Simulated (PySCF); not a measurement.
# [InH4]− (SMILES [H][In-]([H])([H])[H]) at 6 levels

Wanted: a comparison of 6 runs (MP2/STO-3G, BCCD(T)/STO-3G, CCSDT(Q)/STO-3G, CISD/STO-3G, CCSD(T)/STO-3G, FCI/STO-3G) of [InH4]−. The job is set up through a Python script.

The calculation is run with PySCF 2.14.0.

7 further runs of the same task are left out: 7 set aside as unsound or not needed.

### Step 1. The molecule

The species is [InH4]− (5 atoms), meant as a singlet with charge -1. As SMILES, `[H][In-]([H])([H])[H]`. The In1–H3 distance was set to 2.524 Å, away from the relaxed value. At this shape a bond of the SMILES string is far longer than usual.

Bond lengths: In1–H2 1.402 Å, In1–H4 1.402 Å, In1–H5 1.402 Å. Angles: H2–In1–H4 136.1°, H2–In1–H5 136.1°, H4–In1–H5 63.9°.

### Step 2. The energy at MP2/STO-3G (run 1)

Input file input.py:

```python
from pyscf import gto, scf, mp

mol = gto.M(
    atom='''
In    -1.120327     0.013935    -0.050094
H     -0.559697    -0.017355     1.234496
H      1.400460    -0.017420     0.062620
H     -2.092357     0.779505    -0.709294
H     -2.109387    -0.702925    -0.738114
''',
    verbose=3,
    spin=0,
    basis='sto-3g',
    max_memory=1860,
    charge=-1,
)

mf = scf.RHF(mol)
mf.conv_tol = 1e-10
mf.kernel()
if not mf.converged:
    mf = mf.newton().run(mf.mo_coeff, mf.mo_occ)

pt = mp.MP2(mf, frozen=18).run()
etot = pt.e_tot
print('E(%s) = %.9f' % ('MP2', etot))
```

On the command line:

```
$ OMP_NUM_THREADS=1 python input.py
```

The log of the run:

```text
converged SCF energy = -5684.79911373291
E(RMP2) = -5684.86026375639  E_corr = -0.0611500234763811
E(SCS-RMP2) = -5684.8695277458  E_corr = -0.0704140128892814
E(MP2) = -5684.860263756
```

Wall time 0.7 s (1 thread of Intel Xeon Platinum 8488C (Sapphire Rapids), shared host); peak memory 0.12 GiB.

### Step 3. A single-point energy at BCCD(T)/STO-3G (run 2)

Input file calc.py:

```python
from pyscf import gto, scf, cc
from pyscf.cc.bccd import bccd_kernel_

mol = gto.M(
    atom=[
    ('In', (-1.120327, 0.013935, -0.050094)),
    ('H', (-0.559697, -0.017355, 1.234496)),
    ('H', (1.400460, -0.017420, 0.062620)),
    ('H', (-2.092357, 0.779505, -0.709294)),
    ('H', (-2.109387, -0.702925, -0.738114)),
],
    verbose=3,
    charge=-1,
    basis='sto-3g',
    max_memory=1860,
)

myscf = scf.RHF(mol)
myscf.conv_tol = 1e-10
myscf.kernel()
if not myscf.converged:
    myscf = myscf.newton().run(myscf.mo_coeff, myscf.mo_occ)

mycc = cc.CCSD(myscf, frozen=18).run()
mycc = bccd_kernel_(mycc, diis=True)
e_t = mycc.ccsd_t()
e_final = mycc.e_tot + e_t
print('Final energy', e_final)
```

On the command line:

```
$ OMP_NUM_THREADS=1 python calc.py
```

The log of the run:

```text
converged SCF energy = -5684.79911373291
E(CCSD) = -5684.894211152408  E_corr = -0.09509741949708846
BCCD loop starts.

[... 22 lines left out ...]
CCSD converged
[... 24 lines left out ...]
CCSD converged
[... 22 lines left out ...]
CCSD converged
[... 3 lines left out ...]
******** <class 'pyscf.cc.ccsd.CCSD'> ********
CC2 = 0
CCSD nocc = 9, nmo = 13
frozen orbitals 18
max_cycle = 50
direct = 0
conv_tol = 1e-07
conv_tol_normt = 1e-05
diis_space = 6
diis_start_cycle = 0
diis_start_energy_diff = 1e+09
Init E_corr(CCSD) = -0.101918729938323
cycle = 1  E_corr(CCSD) = -0.101918569349885  dE = 1.60588438e-07  norm(t1,t2) = 2.67518e-05
cycle = 2  E_corr(CCSD) = -0.101918731292034  dE = -1.6194215e-07  norm(t1,t2) = 4.87516e-06
cycle = 3  E_corr(CCSD) = -0.10191865120649  dE = 8.00855445e-08  norm(t1,t2) = 1.59424e-06
CCSD converged
E(CCSD) = -5684.894286483026  E_corr = -0.1019186512064898
BCC iter:    3  E:   -5684.894286483026  dE:   -5.770e-08  |t1|:    2.209e-06
CCSD(T) correction = -0.00145621289636084
Final energy -5684.895742695923
```

Run time: 0.96 s. Hardware: 1 thread of Intel Xeon Platinum 8488C (Sapphire Rapids), shared host; peak memory 0.1 GiB.

Run 3 isn't shown in full; the table further down has it.

### Step 4. A single-point energy at CISD/STO-3G (run 4)

Input file input.xyz:

```xyz
5
H4In
In    -1.120327     0.013935    -0.050094
H     -0.559697    -0.017355     1.234496
H      1.400460    -0.017420     0.062620
H     -2.092357     0.779505    -0.709294
H     -2.109387    -0.702925    -0.738114
```

Input file input.py:

```python
from pyscf import gto, ci

mol = gto.Mole()
mol.atom = 'input.xyz'
mol.max_memory = 1860
mol.verbose = 3
mol.spin = 0
mol.charge = -1
mol.basis = 'sto-3g'
mol.build()

hf = mol.RHF()
hf.conv_tol = 1e-10
hf.kernel()
if not hf.converged:
    hf = hf.newton().run(hf.mo_coeff, hf.mo_occ)

cisd = ci.CISD(hf, frozen=18)
cisd.kernel()
e_final = cisd.e_tot
print('E = %.10f Eh' % e_final)
```

On the command line:

```
$ OMP_NUM_THREADS=1 python input.py
```

The log of the run:

```text
converged SCF energy = -5684.79911373291
E(RCISD) = -5684.887867134534  E_corr = -0.08875340162295929
E = -5684.8878671345 Eh
```

It took 0.7 s on 1 thread of Intel Xeon Platinum 8488C (Sapphire Rapids), shared host; peak memory 0.12 GiB.

Run 5 isn't shown in full; the table further down has it.

### Step 5. The energy at FCI/STO-3G (run 6)

Input file calc.py:

```python
from pyscf import gto, mcscf
from pyscf import fci

mol = gto.M(
    atom='''
In    -1.120327     0.013935    -0.050094
H     -0.559697    -0.017355     1.234496
H      1.400460    -0.017420     0.062620
H     -2.092357     0.779505    -0.709294
H     -2.109387    -0.702925    -0.738114
''',
    max_memory=1860,
    basis='sto-3g',
    charge=-1,
    verbose=3,
)

myscf = mol.RHF()
myscf.conv_tol = 1e-10
myscf.kernel()
if not myscf.converged:
    myscf = myscf.newton().run(myscf.mo_coeff, myscf.mo_occ)

cas = mcscf.CASCI(myscf, myscf.mo_coeff.shape[-1] - 18, (mol.nelec[0] - 18, mol.nelec[1] - 18))  # full CI above the frozen core
cas.fcisolver = fci.direct_spin0.FCI(mol)  # even spin states alone
cas.kernel()
print('<S^2> = %.4f' % cas.fcisolver.spin_square(cas.ci, cas.ncas, cas.nelecas)[0])
e_tot = cas.e_tot
print('Final energy', e_tot)
```

On the command line:

```
$ OMP_NUM_THREADS=1 python calc.py
```

The log of the run:

```text
converged SCF energy = -5684.79911373291
CASCI E = -5684.89610094426  E(CI) = -78.1146429187484  S^2 = 0.0000000
<S^2> = 0.0000
Final energy -5684.896100944263
```

It took 3.9 s on 1 thread of Intel Xeon Platinum 8488C (Sapphire Rapids), shared host; peak memory 0.23 GiB.

### Step 6. The series

| run | level | energy (Eh) | HOMO energy (eV) | LUMO energy (eV) | HOMO–LUMO gap (eV) | wall time |
| --- | --- | --- | --- | --- | --- | --- |
| 1 | MP2/STO-3G | -5684.860264 | 1.91 | 13.55 | 11.64 | 0.7 s |
| 2 | BCCD(T)/STO-3G | -5684.895743 | – | – | – | 0.96 s |
| 3 | CCSDT(Q)/STO-3G | -5684.896114 | 1.91 | 13.55 | 11.64 | 2.3 s |
| 4 | CISD/STO-3G | -5684.887867 | 1.91 | 13.55 | 11.64 | 0.7 s |
| 5 | CCSD(T)/STO-3G | -5684.895827 | 1.91 | 13.55 | 11.64 | 0.7 s |
| 6 | FCI/STO-3G | -5684.896101 | 1.91 | 13.55 | 11.64 | 3.9 s |

### Step 7. Results

```
                                                    quantity           value
                                         run 6: total energy  -5684.89610 Eh
                  run 6: HOMO energy (Hartree–Fock orbitals)         1.91 eV
                  run 6: LUMO energy (Hartree–Fock orbitals)        13.55 eV
run 6: HOMO–LUMO gap (to an unbound level, set by the basis)        11.64 eV
         run 6: correlation energy (18 core orbitals frozen)       -97.0 mEh
```

What this shows: Against full CI in this basis: MP2 +35.8 mEh; BCCD(T) +0.4 mEh; CCSDT(Q) -0.0 mEh; CISD +8.2 mEh; CCSD(T) +0.3 mEh. In runs 1, 3, 4, 5, 6 the HOMO lies above zero, so the outermost electron may be held by the basis alone. In runs 1, 2, 3, 4, 5, 6 the basis is minimal, so the values are rough. In runs 1, 2, 3, 4, 5, 6 relativity is left out where basis or elements ask for it. All runs together took 9.3 s, the longest 3.9 s.
